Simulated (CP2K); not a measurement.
# GFN1-xTB run of C2H5FSi (SMILES F/C=C/[SiH3])

What is the vertical ionisation energy of C2H5FSi at GFN1-xTB? 

Program for the calculation: CP2K 2026.2.

2 further runs of the same task are left out: 1 that didn't finish, 1 set aside as unsound or not needed.

## Step 1: Starting point

C2H5FSi: 9 atoms, total charge 0, spin state singlet. SMILES: `F/C=C/[SiH3]`. The coordinates come from a PBE0-D4/def2-TZVP relaxation.

Bond lengths: F1–C2 1.336 Å, C2–C3 1.322 Å, C3–Si4 1.852 Å, C2–H5 1.086 Å, C3–H6 1.087 Å, Si4–H7 1.487 Å, Si4–H8 1.487 Å, Si4–H9 1.487 Å. Some angles: F1–C2–C3 122.8°, C2–C3–Si4 121.1°, F1–C2–H5 111.4°, C3–C2–H5 125.9°, C2–C3–H6 117.6°, Si4–C3–H6 121.3°, C3–Si4–H7 110.8°, C3–Si4–H8 110.8°, C3–Si4–H9 108.6°, H7–Si4–H8 107.9°.

## Step 2: A single-point energy at GFN1-xTB

Input file gas.inp:

```
&GLOBAL
    PROJECT gas
    RUN_TYPE ENERGY
    PRINT_LEVEL MEDIUM
&END GLOBAL
&FORCE_EVAL
    METHOD Quickstep
    &DFT
        CHARGE 0
        MULTIPLICITY 1
        &QS
            METHOD XTB
            EPS_DEFAULT 1.0E-10
            &XTB
                GFN_TYPE 1
                CHECK_ATOMIC_CHARGES F
            &END XTB
        &END QS
        &POISSON
            PERIODIC NONE
            POISSON_SOLVER ANALYTIC
        &END POISSON
        &SCF
            SCF_GUESS ATOMIC
            EPS_SCF 1.0E-06
            MAX_SCF 100
            &DIAGONALIZATION
                ALGORITHM STANDARD
            &END DIAGONALIZATION
            &MIXING
                METHOD DIRECT_P_MIXING
                ALPHA 0.4
            &END MIXING
        &END SCF
        &PRINT
            &MOMENTS
                PERIODIC F
                REFERENCE COM
                MAX_MOMENT 1
            &END MOMENTS
            &MO ON
                ENERGIES T
                OCCUPATION_NUMBERS T
                NDIGITS 6
                &EACH
                    QS_SCF 0
                &END EACH
                ADD_LAST NUMERIC
            &END MO
            &HIRSHFELD OFF
            &END HIRSHFELD
        &END PRINT
    &END DFT
    &SUBSYS
        &CELL
            ABC [angstrom] 15.1 16.7 15.2
            PERIODIC NONE
        &END CELL
        &COORD
            F     -1.259900     2.360900     0.506400
            C     -0.578300     1.355000    -0.048000
            C     -0.336700     0.219900     0.584900
            Si     0.614100    -1.145000    -0.228900
            H     -0.264200     1.599600    -1.058100
            H     -0.716100     0.118100     1.598600
            H      1.843700    -1.465600     0.542800
            H     -0.206700    -2.381600    -0.316300
            H      0.992500    -0.707600    -1.598500
        &END COORD
        &TOPOLOGY
            &CENTER_COORDINATES
            &END CENTER_COORDINATES
        &END TOPOLOGY
    &END SUBSYS
&END FORCE_EVAL
```

On the command line:

```
$ OMP_NUM_THREADS=1 cp2k.psmp -i gas.inp > gas.out 2>&1
```

Log:

```text
CP2K| version string:                                       CP2K version 2026.2
[...]
 GLOBAL| Method name                                                        CP2K
[...]
 GLOBAL| Run type                                                         ENERGY
[...]
                             - Atoms:                                          9
[...]
                             - Spherical basis functions:                     31
[...]
 Number of electrons:                                                         24
[...]
     1 P_Mix/Diag. 0.40E+00    0.0     0.54542188       -13.8359113716 -1.38E+01
[...]
    11 DIIS/Diag.  0.51E-06    0.0     0.00000052       -13.8911800128 -2.78E-11
  *** SCF run converged in    11 steps ***
[...]
 TB_DIPOLE| Moment [Debye]          0.55722412      -0.73184843      -0.54909921
 TB_DIPOLE| Derivative [a.u.]       0.00000000       0.00000000       0.00000000
[...]
 ENERGY| Total FORCE_EVAL ( QS ) energy [hartree]            -13.891180012789153
[...]
```

Run time: 1.3 s. Hardware: 1 thread of Intel Xeon at 2.70GHz, shared host; peak memory 0.2 GiB.

## Step 3: The doublet cation at the same level

Input file job.inp:

```
&GLOBAL
 PROJECT job
 RUN_TYPE ENERGY
 PRINT_LEVEL MEDIUM
&END GLOBAL

&FORCE_EVAL
 METHOD QS
 &DFT
  CHARGE 1
  MULTIPLICITY 2
  UNRESTRICTED_KOHN_SHAM T
  &QS
   METHOD XTB
   EPS_DEFAULT 1.0E-10
   &XTB
    GFN_TYPE 1
    CHECK_ATOMIC_CHARGES F
   &END XTB
  &END QS
  &POISSON
   PERIODIC NONE
   POISSON_SOLVER ANALYTIC
  &END POISSON
  &SCF
   SCF_GUESS ATOMIC
   EPS_SCF 1.0E-06
   MAX_SCF 40
   &OT
    MINIMIZER CG
    PRECONDITIONER FULL_SINGLE_INVERSE
   &END OT
   &OUTER_SCF
    EPS_SCF 1.0E-06
    MAX_SCF 10
   &END OUTER_SCF
  &END SCF
  &PRINT
   &MOMENTS
    PERIODIC F
    REFERENCE COM
    MAX_MOMENT 1
   &END MOMENTS
   &MO_CUBES
    NLUMO 3
    NHOMO -1
    WRITE_CUBE F
   &END MO_CUBES
   &HIRSHFELD OFF
   &END HIRSHFELD
  &END PRINT
 &END DFT
 &SUBSYS
  &CELL
   ABC 15.1 16.7 15.2
   PERIODIC NONE
  &END CELL
  &COORD
   F     -1.259900     2.360900     0.506400
   C     -0.578300     1.355000    -0.048000
   C     -0.336700     0.219900     0.584900
   Si     0.614100    -1.145000    -0.228900
   H     -0.264200     1.599600    -1.058100
   H     -0.716100     0.118100     1.598600
   H      1.843700    -1.465600     0.542800
   H     -0.206700    -2.381600    -0.316300
   H      0.992500    -0.707600    -1.598500
  &END COORD
  &TOPOLOGY
   &CENTER_COORDINATES
   &END CENTER_COORDINATES
  &END TOPOLOGY
 &END SUBSYS
&END FORCE_EVAL
```

On the command line:

```
$ OMP_NUM_THREADS=1 cp2k.psmp job.inp > job.out
```

Log:

```text
CP2K| version string:                                       CP2K version 2026.2
[...]
 GLOBAL| Method name                                                        CP2K
[...]
 GLOBAL| Run type                                                         ENERGY
[...]
                             - Atoms:                                          9
[...]
                             - Spherical basis functions:                     31
[...]
 Number of electrons:                                                         12
[...]
     1 OT CG       0.80E-01    0.0     0.06320534       -13.1679400604 -1.32E+01
[...]
    23 OT CG       0.14E+00    0.0     0.00000093       -13.3213407870 -8.49E-11
  *** SCF run converged in    23 steps ***
[...]
 TB_DIPOLE| Moment [Debye]          2.30564183      -4.33493230      -0.88143315
 TB_DIPOLE| Derivative [a.u.]       0.00000000       0.00000000       0.00000000
[...]
 ENERGY| Total FORCE_EVAL ( QS ) energy [hartree]            -13.321340786955204
[...]
```

It took 1.8 s on 1 thread of Intel Xeon at 2.70GHz, shared host; peak memory 0.2 GiB.

## Step 4: Results

Level: GFN1-xTB.

| quantity | value |
| --- | --- |
| singlet C2H5FSi: total energy | -13.89118 Eh |
| singlet C2H5FSi: dipole moment (from atomic charges alone) | 1.07 D |
| singlet C2H5FSi: HOMO energy | -12.46 eV |
| singlet C2H5FSi: dispersion energy | -6.50 kJ/mol |
| doublet cation: total energy | -13.32134 Eh |
| doublet cation: HOMO energy (highest over α and β) | -18.44 eV |
| doublet cation: dispersion energy | -6.50 kJ/mol |
| vertical ionisation energy (to the doublet cation) | 15.506 eV |

**Reading.** Removing an electron at fixed nuclei costs 15.51 eV (358 kcal/mol). No empirical shift is applied, and without it xTB methods put this difference several eV too high. The dipole (singlet C2H5FSi) comes from point charges on the atoms alone, without atomic dipoles, so it is partial.
